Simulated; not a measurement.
**ScAl: one candidate of a structure search**

The task: take a trial cell of ScAl to zero force and stress.

Method: DFT PBE, scalar-relativistic, plane waves, PAW.

1 further run of the same task is left out (it didn't finish).

## Step 1: The system as given

It takes space group P6_3/mmc (No. 194, hexagonal). The conventional cell has a = 3.711 Å, b = 3.711 Å, c = 5.090 Å, α = 90.00°, β = 90.00°, γ = 120.00°. Around Sc (site symmetry -3m) lie 6 Al at 2.49 Å and 2 Sc at 2.55 Å. Al (site symmetry -6m2) has 6 Sc at 2.49 Å as nearest neighbours.

Structure file:

```cif
data_structure
_symmetry_space_group_name_H-M 'P 1'
_symmetry_Int_Tables_number 1
_cell_length_a 3.7113
_cell_length_b 3.7113
_cell_length_c 5.0900
_cell_angle_alpha 90.000
_cell_angle_beta 90.000
_cell_angle_gamma 120.000
_cell_volume 60.72
loop_
_atom_site_label
_atom_site_type_symbol
_atom_site_fract_x
_atom_site_fract_y
_atom_site_fract_z
_atom_site_occupancy
Sc1 Sc 0.00000 0.00000 0.00000 1
Sc2 Sc 0.00000 0.00000 0.50000 1
Al1 Al 0.33333 0.66667 0.25000 1
Al2 Al 0.66667 0.33333 0.75000 1
```

The cell is invented: species swapped into a database cell of SbPd (P6_3/mmc, No. 194), with Al on the Sb sites and Sc on the Pd sites. Its size is a rough estimate.

## Step 2: The guess as it stands, on a coarse mesh

input.yaml

```yaml
crystal:
  lattice:
    - [3.71127934, 0.0, 0.0]
    - [-1.85563967, 3.21406219, 0.0]
    - [0.0, 0.0, 5.09001654]
  atoms:
    - { symbol: Sc, position: [0.0, 0.0, 0.0] }
    - { symbol: Sc, position: [0.0, 0.0, 0.5] }
    - { symbol: Al, position: [0.33333333, 0.66666667, 0.25] }
    - { symbol: Al, position: [0.66666667, 0.33333333, 0.75] }
basis:
  ecutwfc: 420
kpoints:
  mp_grid: { grid: [6, 6, 4] }
hamiltonian:
  xc: pbe
scf:
  occupations: { method: gaussian, width: 0.1 }
  lower_state_search: "off"
output:
  forces: true
  stress: true
  eigenvalues: true
```

Launch:

```
dft run input.yaml --threads 1 --pin off --max-ram 2560MiB --backend cpu --events-out ev --progress --plain --runs-dir out
```

Log, shortened:

```text
Warning: RAYON_NUM_THREADS=1 ignored (pool sized by the plan → 1); use --threads N
[...]
Pseudopotentials: kind: paw
Pseudopotential: Sc, paw, valence charge 11, recommended cutoff 420 eV (normal), Sc.paw
Pseudopotential: Al, paw, valence charge 3, recommended cutoff 420 eV (normal), Al.paw
Functional definition: PBE
[...]
Crystal: 4 atoms, lattice volume = 60.715 Å³
Basis set: ecut = 420 eV, 1205 PW (Γ), exchange–correlation on 50×50×72 points (8 copies of the dense FFT grid, shifted against one another)
Bands: 18, of which v1, the nominal top of the filled ones, is band 14 counted from 1 (13 counted from 0)
Symmetry: 24 space group operations
Space group: P63/mmc (ITA 194), of the structure as read, at distance tolerance 3.9e-5 Å
[...]
Entropy (-TS):   -0.026988 eV (-6.747 meV/atom)
Fermi energy:    12.104151 eV
[...]
--- Forces (eV/Å), atoms counted from 1 ---
  atom   1  Sc    -0.00000000    -0.00000000    -0.00000000
  atom   2  Sc    -0.00000000     0.00000000     0.00000000
  atom   3  Al     0.00000000    -0.00000000     0.00000000
  atom   4  Al     0.00000000     0.00000000     0.00000000
[...]
--- Stress (GPa, compression-positive) ---
       51.823556      -0.000000       0.000000
        0.000000      51.823556       0.000000
        0.000000       0.000000      53.878860
  P = ⅓ Tr σ = 52.5087 GPa (525.087 kbar)
--- Band table (eV; the first three rows and the last of 21) ---
  k-point 0: bands = ["-36.1127", "-35.7819", "-15.8154", "-14.8836", "-14.8836", "-14.6109", "-14.6109", "-13.9189", "3.3912", "8.5472", "9.2070", "10.7227", "10.7227", "11.5249", "12.2551", "12.2551", "13.6121", "13.6121"]
[...]
```

Wall time 2.5 s (1 thread of Intel Xeon Platinum 8259CL at 2.50GHz (Skylake/Cascade Lake), shared host); peak memory 0.37 GiB.

From the probe: pressure 52.5 GPa, largest force 0.00 eV/Å, gap on this mesh none (metal). A guess like this is first relaxed loosely on the coarse mesh.

(Continued in part 2 of 3.)
